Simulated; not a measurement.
# SrTl: from a guess to a relaxed structure

The task: take a trial cell of SrTl to zero force and stress.

Method: DFT PBE, scalar-relativistic, plane waves, PAW.

1 further run of the same task is left out (it didn't finish).

### Step 1. Starting point

The structure is hexagonal, space group P6_3/mmc (No. 194). The conventional cell has a = 5.714 Å, b = 5.714 Å, c = 5.623 Å, α = 90.00°, β = 90.00°, γ = 120.00°. Sr (site symmetry -6m2) has 3 Tl at 3.30 Å as nearest neighbours. Tl (site symmetry -6m2) is surrounded by 2 Tl at 2.81 Å.

Coordinates:

```
CELL_PARAMETERS angstrom
5.71426 0.00000 0.00000
-2.85713 4.94869 0.00000
0.00000 0.00000 5.62340
ATOMIC_POSITIONS crystal
Sr 0.33333 0.66667 0.75000
Sr 0.66667 0.33333 0.25000
Tl 0.00000 0.00000 0.25000
Tl 0.00000 0.00000 0.75000
```

A structure generator made this guess: random cell by space group and Wyckoff sites (P6_3/mmc, No. 194). Lengths come from tabulated atomic sizes and are only a guess.

### Step 2. A first look at the guess

Input file input.yaml:

```yaml
crystal:
  lattice:
    - [5.71425717, 0.0, 0.0]
    - [-2.85712859, 4.94869187, 0.0]
    - [0.0, 0.0, 5.62339963]
  atoms:
    - { symbol: Sr, position: [0.33333333, 0.66666667, 0.75] }
    - { symbol: Sr, position: [0.66666667, 0.33333333, 0.25] }
    - { symbol: Tl, position: [0.0, 0.0, 0.25] }
    - { symbol: Tl, position: [0.0, 0.0, 0.75] }
basis:
  ecutwfc: 420
kpoints:
  mp_grid: { grid: [6, 6, 4] }
hamiltonian:
  xc: pbe
scf:
  occupations: { method: gaussian, width: 0.1 }
  lower_state_search: "off"
output:
  forces: true
  stress: true
  eigenvalues: true
```

Launch:

```
> dft run input.yaml --threads 1 --pin off --max-ram 2560MiB --backend cpu --events-out ev --progress --plain --runs-dir out
```

Standard output, shortened:

```text
Warning: RAYON_NUM_THREADS=1 ignored (pool sized by the plan → 1); use --threads N
[...]
Pseudopotentials: kind: paw
Pseudopotential: Sr, paw, valence charge 10, recommended cutoff 420 eV (normal), Sr.paw
Pseudopotential: Tl, paw, valence charge 13, recommended cutoff 420 eV (normal), Tl.paw
Functional definition: PBE
[...]
Crystal: 4 atoms, lattice volume = 159.019 Å³
Basis set: ecut = 420 eV, 3139 PW (Γ), exchange–correlation on 80×80×80 points (8 copies of the dense FFT grid, shifted against one another)
Bands: 28, of which v1, the nominal top of the filled ones, is band 23 counted from 1 (22 counted from 0)
Symmetry: 24 space group operations
Space group: P63/mmc (ITA 194), of the structure as read, at distance tolerance 5.4e-5 Å
k-points: 21 of 144
[...]
SCF iter   1: F=—  HF=-29977.099662 eV  |F-HF|=—  |Δ(HF+E_count)|=         —  Δρ=1.52e-3  dr2=7.46e-3  ethr=1.77e-3  ⟨swp⟩=8.6  Hψ=3251  notcnv=0
[...]
SCF iter   7: F=-29977.099199 eV  HF=-29977.099199 eV  |F-HF|=3.68e-9  |Δ(HF+E_count)|=   4.62e-9  Δρ=2.58e-6  dr2=1.86e-8  ethr=2.17e-10  ⟨swp⟩=8.5  Hψ=2900  notcnv=0
[...]
SCF converged after 7 iterations
Free energy (F): -29977.099199 eV
[...]
E sigma→0 (E₀):  -29977.090190 eV
Entropy (-TS):   -0.018017 eV (-4.504 meV/atom)
Fermi energy:    7.223099 eV
[...]
--- Forces (eV/Å), atoms counted from 1 ---
  atom   1  Sr    -0.00000000     0.00000000    -0.00000000
  atom   2  Sr     0.00000000    -0.00000000     0.00000000
  atom   3  Tl    -0.00000000     0.00000000     0.00000000
  atom   4  Tl     0.00000000    -0.00000000    -0.00000000
[...]
--- Stress (GPa, compression-positive) ---
        1.867700       0.000000       0.000000
        0.000000       1.867700       0.000000
        0.000000       0.000000       1.246265
  P = ⅓ Tr σ = 1.6606 GPa (16.606 kbar)
--- Band table (eV; the first three rows and the last of 21) ---
  k-point 0: bands = ["-29.1754", "-29.1641", "-11.2481", "-11.2004", "-11.2004", "-11.1528", "-11.1424", "-11.1424", "-5.7074", "-4.9200", "-4.9200", "-4.4558", "-4.4558", "-4.3236", "-4.3236", "-3.9996", "-3.9996", "-3.7659", "-1.0788", "3.7317", "5.4995", "5.9831", "5.9831", "7.1026", [...]
[...]
```

It took 5.3 s on 1 thread of Arm Neoverse V1, shared host; peak memory 0.39 GiB.

From the probe: pressure 1.7 GPa, largest force 0.00 eV/Å, gap on this mesh none (metal). A cheap, loose relaxation comes first.

### Step 3. Coarse relaxation

input.yaml, as its differences from that of step 2:

```diff
@@ -23 +23,6 @@
   eigenvalues: true
+relax:
+  adjacent_minimum: "off"
+  f_tol: 0.04
+  max_steps: 70
+  cell: { stress_tol: 0.4 }
```

Launch:

```
> dft run input.yaml --threads 1 --pin off --max-ram 2560MiB --backend cpu --events-out ev --progress --plain --runs-dir out
```

Standard output:

```text
Warning: RAYON_NUM_THREADS=1 ignored (pool sized by the plan → 1); use --threads N
Engine: dft, aarch64-unknown-linux-gnu
Pseudopotentials: kind: paw
Pseudopotential: Sr, paw, valence charge 10, recommended cutoff 420 eV (normal), Sr.paw
Pseudopotential: Tl, paw, valence charge 13, recommended cutoff 420 eV (normal), Tl.paw
Functional definition: PBE
  parameter kappa = 0.804
  parameter beta = 0.06672455060314922
  exchange = pbe_x(kappa = kappa, mu = beta*pi^2/3)
  correlation = pbe_c(beta = beta)
Crystal: 4 atoms, lattice volume = 159.019 Å³
Basis set: ecut = 420 eV, 3139 PW (Γ), exchange–correlation on 80×80×80 points (8 copies of the dense FFT grid, shifted against one another)
Bands: 28, of which v1, the nominal top of the filled ones, is band 23 counted from 1 (22 counted from 0)
Symmetry: 24 space group operations
Space group: P63/mmc (ITA 194), of the structure as read, at distance tolerance 5.4e-5 Å
k-points: 21 of 144
Non-local potential: Sr, projectors of the file, l = 0: 3, l = 1: 2, l = 2: 2
Non-local potential: Tl, projectors of the file, l = 0: 2, l = 1: 2, l = 2: 2, l = 3: 1
PAW form: soft (Blöchl's): semilocal exchange-correlation on the pseudo side does not see the compensation charge
PAW one-centre angular grid: Sr, 110 points (default); XC on 64 Gauss nodes
PAW one-centre angular grid: Tl, 590 points (default); XC on 64 Gauss nodes
Initial density: superposition of atomic densities (neutral atoms: chi_scale 0, normalization atom), corrected by the library's trained network
Initial wavefunctions: pseudopotential atomic-orbital guess
Functional: x = pbe(κ = 0.804, μ = 0.2195149727645171), c = pbe(β = 0.06672455060314922)
SCF iter   1: F=—  HF=-29977.099663 eV  |F-HF|=—  |Δ(HF+E_count)|=         —  Δρ=1.52e-3  dr2=7.46e-3  ethr=1.77e-3  ⟨swp⟩=8.6  Hψ=3251  notcnv=0
preconditioner: auto → Kerker (q_TF=auto, 2.219 Å⁻¹)  [metal: Δε(μ)=0.052 eV  Ē_g=13.087 eV  σ=0.100 eV  W_gap=0.28  n_scr=26 (ndim 8)  ℏωp=19.1 eV  f_vac=0.000  D(μ)=3.57/eV (n_scr^D=20)]
SCF iter   2: F=—  HF=-29977.099784 eV  |F-HF|=—  |Δ(HF+E_count)|=   1.21e-4  Δρ=1.01e-3  dr2=4.09e-3  ethr=1.62e-5  ⟨swp⟩=2.1  Hψ=1198  notcnv=0
SCF iter   3: F=—  HF=-29977.099232 eV  |F-HF|=—  |Δ(HF+E_count)|=   5.52e-4  Δρ=3.20e-4  dr2=1.40e-4  ethr=8.89e-6  ⟨swp⟩=2.0  Hψ=691  notcnv=0
SCF iter   4: F=—  HF=-29977.099215 eV  |F-HF|=—  |Δ(HF+E_count)|=   1.79e-5  Δρ=1.47e-4  dr2=1.79e-5  ethr=3.05e-7  ⟨swp⟩=2.0  Hψ=701  notcnv=0
SCF iter   5: F=—  HF=-29977.099199 eV  |F-HF|=—  |Δ(HF+E_count)|=   1.60e-5  Δρ=1.87e-5  dr2=9.46e-7  ethr=3.89e-8  ⟨swp⟩=2.2  Hψ=708  notcnv=0
SCF iter   6: F=—  HF=-29977.099199 eV  |F-HF|=—  |Δ(HF+E_count)|=   3.30e-7  Δρ=9.38e-6  dr2=1.70e-7  ethr=2.06e-9  ⟨swp⟩=2.9  Hψ=1055  notcnv=0
SCF iter   7: F=-29977.099199 eV  HF=-29977.099199 eV  |F-HF|=3.68e-9  |Δ(HF+E_count)|=   4.26e-9  Δρ=2.56e-6  dr2=1.84e-8  ethr=2.17e-10  ⟨swp⟩=8.5  Hψ=2893  notcnv=0
SCF 1 converged in 7 iterations: F = -29977.099199 eV  dr2 = 1.84e-8
relax step   1: F+E_penalty+E_count = -29977.09919886 eV  Δ(F+E_penalty+E_count) = +0.000e0 eV  max|allowed force component| = 2.741e-16 eV/Å  Δτ_max = 0.0000 Å  P = +1.661 GPa  Ω = 159.019 Å³  (7 SCF iters, dr2 threshold 1.00e-7 eV, accepted)
Crystal: 4 atoms, lattice volume = 167.370 Å³
Basis set: ecut = 420 eV, 3307 PW (Γ), exchange–correlation on 80×80×80 points (8 copies of the dense FFT grid, shifted against one another)
Initial density: handed on by an earlier stage of this run
Initial wavefunctions: those handed on with the density
iter 1 solved again at ethr=2.52e-5 eV; its pass at ethr=3.10e-3 eV (dr2=1.16e-2 eV) is discarded
SCF iter   1: F=—  HF=-29977.152164 eV  |F-HF|=—  |Δ(HF+E_count)|=         —  Δρ=1.60e-3  dr2=1.20e-2  ethr=2.52e-5  ⟨swp⟩=1.2  Hψ=3220  notcnv=0
preconditioner: auto → Kerker (q_TF=auto, 2.200 Å⁻¹)  [metal: Δε(μ)=0.088 eV  Ē_g=13.135 eV  σ=0.100 eV  W_gap=0.40  n_scr=28 (ndim 8)  ℏωp=18.6 eV  f_vac=0.000  D(μ)=3.81/eV (n_scr^D=20)]
SCF iter   2: F=—  HF=-29977.149616 eV  |F-HF|=—  |Δ(HF+E_count)|=   2.55e-3  Δρ=9.49e-4  dr2=4.22e-3  ethr=2.52e-5  ⟨swp⟩=2.0  Hψ=745  notcnv=0
SCF iter   3: F=—  HF=-29977.148433 eV  |F-HF|=—  |Δ(HF+E_count)|=   1.18e-3  Δρ=2.13e-4  dr2=1.52e-4  ethr=9.17e-6  ⟨swp⟩=2.7  Hψ=928  notcnv=0
SCF iter   4: F=—  HF=-29977.148404 eV  |F-HF|=—  |Δ(HF+E_count)|=   2.92e-5  Δρ=6.28e-5  dr2=1.57e-5  ethr=3.31e-7  ⟨swp⟩=2.3  Hψ=803  notcnv=0
SCF iter   5: F=—  HF=-29977.148404 eV  |F-HF|=—  |Δ(HF+E_count)|=   6.42e-7  Δρ=1.92e-5  dr2=1.94e-6  ethr=3.41e-8  ⟨swp⟩=2.1  Hψ=719  notcnv=0
SCF iter   6: F=-29977.148404 eV  HF=-29977.148404 eV  |F-HF|=9.26e-9  |Δ(HF+E_count)|=   2.19e-7  Δρ=5.21e-6  dr2=1.04e-7  ethr=8.70e-10  ⟨swp⟩=7.5  Hψ=2928  notcnv=0
SCF 2 converged in 6 iterations: F = -29977.148404 eV  dr2 = 1.04e-7
relax step   2: F+E_penalty+E_count = -29977.14840404 eV  Δ(F+E_penalty+E_count) = -4.921e-2 eV  max|allowed force component| = 3.874e-16 eV/Å  Δτ_max = 0.0000 Å  P = +0.335 GPa  Ω = 167.370 Å³  energy of the carried Pulay correction = -9.762e-4 eV  (6 SCF iters, dr2 threshold 4.00e-7 eV, accepted)
Crystal: 4 atoms, lattice volume = 169.940 Å³
Basis set: ecut = 420 eV, 3367 PW (Γ), exchange–correlation on 80×80×80 points (8 copies of the dense FFT grid, shifted against one another)
iter 1 solved again at ethr=5.07e-6 eV; its pass at ethr=3.10e-3 eV (dr2=2.33e-3 eV) is discarded
SCF iter   1: F=—  HF=-29977.156222 eV  |F-HF|=—  |Δ(HF+E_count)|=         —  Δρ=5.99e-4  dr2=2.03e-3  ethr=5.07e-6  ⟨swp⟩=2.5  Hψ=3620  notcnv=0
preconditioner: auto → Kerker (q_TF=auto, 2.194 Å⁻¹)  [metal: Δε(μ)=0.074 eV  Ē_g=10.324 eV  σ=0.100 eV  W_gap=0.35  n_scr=26 (ndim 8)  ℏωp=15.6 eV  f_vac=0.000  D(μ)=4.25/eV (n_scr^D=20)]
SCF iter   2: F=—  HF=-29977.155854 eV  |F-HF|=—  |Δ(HF+E_count)|=   3.69e-4  Δρ=3.87e-4  dr2=8.51e-4  ethr=4.42e-6  ⟨swp⟩=1.4  Hψ=606  notcnv=0
SCF iter   3: F=—  HF=-29977.155610 eV  |F-HF|=—  |Δ(HF+E_count)|=   2.44e-4  Δρ=7.21e-5  dr2=2.04e-5  ethr=1.85e-6  ⟨swp⟩=2.1  Hψ=741  notcnv=0
SCF iter   4: F=—  HF=-29977.155590 eV  |F-HF|=—  |Δ(HF+E_count)|=   1.97e-5  Δρ=2.73e-5  dr2=1.91e-6  ethr=4.44e-8  ⟨swp⟩=3.0  Hψ=1092  notcnv=0
SCF iter   5: F=-29977.155591 eV  HF=-29977.155591 eV  |F-HF|=5.73e-8  |Δ(HF+E_count)|=   4.58e-7  Δρ=8.61e-6  dr2=1.77e-7  ethr=8.70e-10  ⟨swp⟩=7.5  Hψ=2859  notcnv=0
SCF 3 converged in 5 iterations: F = -29977.155591 eV  dr2 = 1.77e-7
relax step   3: F+E_penalty+E_count = -29977.15559080 eV  Δ(F+E_penalty+E_count) = -7.187e-3 eV  max|allowed force component| = 3.712e-16 eV/Å  Δτ_max = 0.0000 Å  P = +0.054 GPa  Ω = 169.940 Å³  energy of the carried Pulay correction = -1.253e-3 eV  (5 SCF iters, dr2 threshold 4.00e-7 eV, accepted)
Initial wavefunctions: pseudopotential atomic-orbital guess (no wavefunctions were taken with the density)
iter 1 solved again at ethr=2.28e-7 eV; its pass at ethr=3.10e-3 eV (dr2=1.05e-4 eV) is discarded
SCF iter   1: F=—  HF=-29977.156766 eV  |F-HF|=—  |Δ(HF+E_count)|=         —  Δρ=7.01e-5  dr2=1.49e-6  ethr=2.28e-7  ⟨swp⟩=3.8  Hψ=5038  notcnv=0
preconditioner: auto → Kerker (q_TF=auto, 2.194 Å⁻¹)  [metal: Δε(μ)=0.079 eV  Ē_g=10.287 eV  σ=0.100 eV  W_gap=0.38  n_scr=26 (ndim 8)  ℏωp=15.6 eV  f_vac=0.000  D(μ)=4.24/eV (n_scr^D=20)]
SCF iter   2: F=—  HF=-29977.156757 eV  |F-HF|=—  |Δ(HF+E_count)|=   9.09e-6  Δρ=3.59e-5  dr2=3.65e-7  ethr=3.25e-9  ⟨swp⟩=2.0  Hψ=1035  notcnv=0
SCF iter   3: F=—  HF=-29977.156760 eV  |F-HF|=—  |Δ(HF+E_count)|=   3.09e-6  Δρ=6.20e-6  dr2=3.36e-8  ethr=7.94e-10  ⟨swp⟩=2.0  Hψ=907  notcnv=0
SCF iter   4: F=—  HF=-29977.156760 eV  |F-HF|=—  |Δ(HF+E_count)|=   5.45e-8  Δρ=1.08e-6  dr2=5.17e-9  ethr=7.29e-11  ⟨swp⟩=2.6  Hψ=936  notcnv=0
SCF iter   5: F=-29977.156760 eV  HF=-29977.156760 eV  |F-HF|=1.82e-10  |Δ(HF+E_count)|=  5.75e-10  Δρ=4.15e-7  dr2=8.94e-10  ethr=5.57e-12  ⟨swp⟩=6.7  Hψ=2635  notcnv=0
SCF 4 converged in 5 iterations: F = -29977.156760 eV  dr2 = 8.94e-10
relax step   4: F+E_penalty+E_count = -29977.15676015 eV  Δ(F+E_penalty+E_count) = -1.169e-3 eV  max|allowed force component| = 2.336e-16 eV/Å  Δτ_max = 0.0000 Å  P = +0.050 GPa  Ω = 169.940 Å³  stress off target by 8.35e-2 GPa  SCF on the basis re-selected at this cell (its energy is not comparable with the rows above)  (5 SCF iters)
basis re-selected at this cell: Δ(F+E_penalty+E_count) = -1.169e-3 eV, ΔP = -0.003 GPa vs the last step (what re-selecting the basis moved, of the pressure what is left beyond the Pulay correction that the steps carried, after the strain that the cell walked since its last selection, with what the two solves' SCF thresholds leave and, on support functions, any second-order correction that the steps lacked; it is no measure of the basis error at this ecutwfc). This SCF's stress stands 8.35e-2 GPa from its target on what of the cell is left free (relax.cell.stress_tol is 4.00e-1 GPa) and its largest allowed force component is 2.34e-16 eV/Å (relax.f_tol is 4.00e-2 eV/Å): within both
SCF converged after 5 iterations
Free energy (F): -29977.156760 eV
Harris-Foulkes:  -29977.156760 eV  (|F-HF|=1.82e-10)
Internal energy: -29977.135560 eV  (E = F + TS)
E sigma→0 (E₀):  -29977.146160 eV
Entropy (-TS):   -0.021200 eV (-5.300 meV/atom)
Fermi energy:    6.645389 eV
--- Per-component energies (eV) ---
  E_band       = -329.470418
  E_kinetic    = 1154.177212
  E_local      = -4023.749795  (includes V_loc(G=0)·N_el)
  E_nonlocal   = 1037.222447
  E_hartree    = 1368.765775
  E_xc         = -804.264333
  E_vxc        = -603.793194  (∫ρ·V_xc dr)
  E_paw        = -25720.110614  (= ΣΔE_a)
  E_vpaw       = -630.860032  (= ΣTr[D̂ρ^β])
  E_aug_tail   = 0.000065  (compensation charges beyond the density's cutoff)
  E_ewald      = -2989.176318
  E_smearing   = -0.021200  (= −TS)
  E_closure    = -0.000000  (closes the sum)
  Σ components = -29977.156760   (vs F -29977.156760, Δ=0.00e0)
--- Forces (eV/Å), atoms counted from 1 ---
  atom   1  Sr    -0.00000000     0.00000000     0.00000000
  atom   2  Sr     0.00000000    -0.00000000     0.00000000
  atom   3  Tl    -0.00000000     0.00000000     0.00000000
  atom   4  Tl     0.00000000    -0.00000000     0.00000000
  max |Σ_I F_I| component: 4.16e-17 eV/Å
--- Stress (GPa, compression-positive) ---
        0.083473       0.000000       0.000000
       -0.000000       0.083473       0.000000
        0.000000       0.000000      -0.015466
  P = ⅓ Tr σ = 0.0505 GPa (0.505 kbar)
--- Band table (eV; the first three rows and the last of 21) ---
  k-point 0: bands = ["-29.9514", "-29.9432", "-12.0029", "-11.9472", "-11.9472", "-11.9294", "-11.9008", "-11.9008", "-6.1405", "-5.4132", "-5.4132", "-4.9935", "-4.9935", "-4.8734", "-4.8734", "-4.5813", "-4.5813", "-4.3526", "-1.4945", "3.0927", "4.9911", "5.4487", "5.4487", "6.3322", "7.9693", "7.9693", "8.3301", "8.6885"]
  k-point 1: bands = ["-29.9502", "-29.9444", "-11.9941", "-11.9422", "-11.9403", "-11.9403", "-11.9075", "-11.9075", "-5.8687", "-5.3022", "-5.3022", "-4.9762", "-4.9762", "-4.8913", "-4.8913", "-4.7156", "-4.7156", "-4.5931", "-1.2279", "1.3073", "5.7260", "5.7260", "6.7062", "7.1992", "7.3717", "7.3717", "8.6384", "8.7870"]
  k-point 2: bands = ["-29.9473", "-29.9473", "-11.9702", "-11.9702", "-11.9238", "-11.9238", "-11.9238", "-11.9238", "-5.2156", "-5.2156", "-5.0204", "-5.0204", "-5.0204", "-5.0204", "-4.9341", "-4.9341", "-4.9341", "-4.9341", "-0.3486", "-0.3486", "6.4466", "6.4466", "6.4466", "6.4466", "7.7464", "7.7464", "9.1606", "9.1606"]
  k-point 20: bands = ["-29.9471", "-29.9471", "-11.9925", "-11.9925", "-11.9294", "-11.9294", "-11.9013", "-11.9013", "-5.2091", "-5.2091", "-5.0231", "-5.0231", "-5.0186", "-5.0186", "-4.9510", "-4.9510", "-4.9506", "-4.9506", "-0.0788", "-0.0788", "5.4386", "5.4386", "5.9983", "5.9983", "8.5939", "8.5939", "8.7886", "8.7886"]
--- Relaxed structure (3 steps of the walk, 3 accepted, 1 SCFs on fresh bases) ---
  F+E_penalty+E_count = -29977.15676015 eV   max|allowed force component| = 2.336e-16 eV/Å   (the final SCF, on the basis selected at the relaxed cell)
  cell:  # Å, volume = 169.9401 Å³
    - [5.86636908268972, 2.9635958589576777e-9, -2.031345920457078e-34]
    - [-2.933184543911409, 5.080424652103114, 1.6020720182125746e-34]
    - [2.6653962916548867e-34, 6.663490729137216e-35, 5.701989774886256]
  atoms:
    - { symbol: Sr, position: [0.33333333333333326, 0.6666666666666666, 0.75] }
    - { symbol: Sr, position: [0.6666666666666667, 0.3333333333333333, 0.25] }
    - { symbol: Tl, position: [-3.085361250399192e-33, 4.2550303434728996e-33, 0.25] }
    - { symbol: Tl, position: [3.1613343818887205e-33, -4.462592799208588e-33, 0.75] }
```

Run time: 22 s. Hardware: 1 thread of Arm Neoverse V1, shared host; peak memory 0.41 GiB.

Relaxation path:

```csv
step,energy from step 1 (eV/cell),largest force component (eV/Å),pressure (GPa),volume (Å³)
1,0.0000,0.0000,1.66,159.02
2,-0.0492,0.0000,0.34,167.37
3,-0.0564,0.0000,0.05,169.94
4,-0.0576,0.0000,0.05,169.94
```

Step 1 is the start. Step 4 repeats the geometry before it on a plane-wave basis chosen anew for that cell, so its energy need not be comparable with the rows above.

|  | before | after | change |
| --- | --- | --- | --- |
| a (Å) | 5.714 | 5.866 | +2.7 % |
| b (Å) | 5.714 | 5.866 | +2.7 % |
| c (Å) | 5.623 | 5.702 | +1.4 % |
| volume (Å³/atom) | 39.75 | 42.49 | +6.9 % |
| shortest distance (Å) | 2.812 | 2.851 | +1.4 % |
| space group (0.01 Å) | P6_3/mmc | P6_3/mmc | same |

Forces and stress were held to the start's 24 operations: a distortion of lower symmetry was not tested.

(Continued in part 2 of 2.)
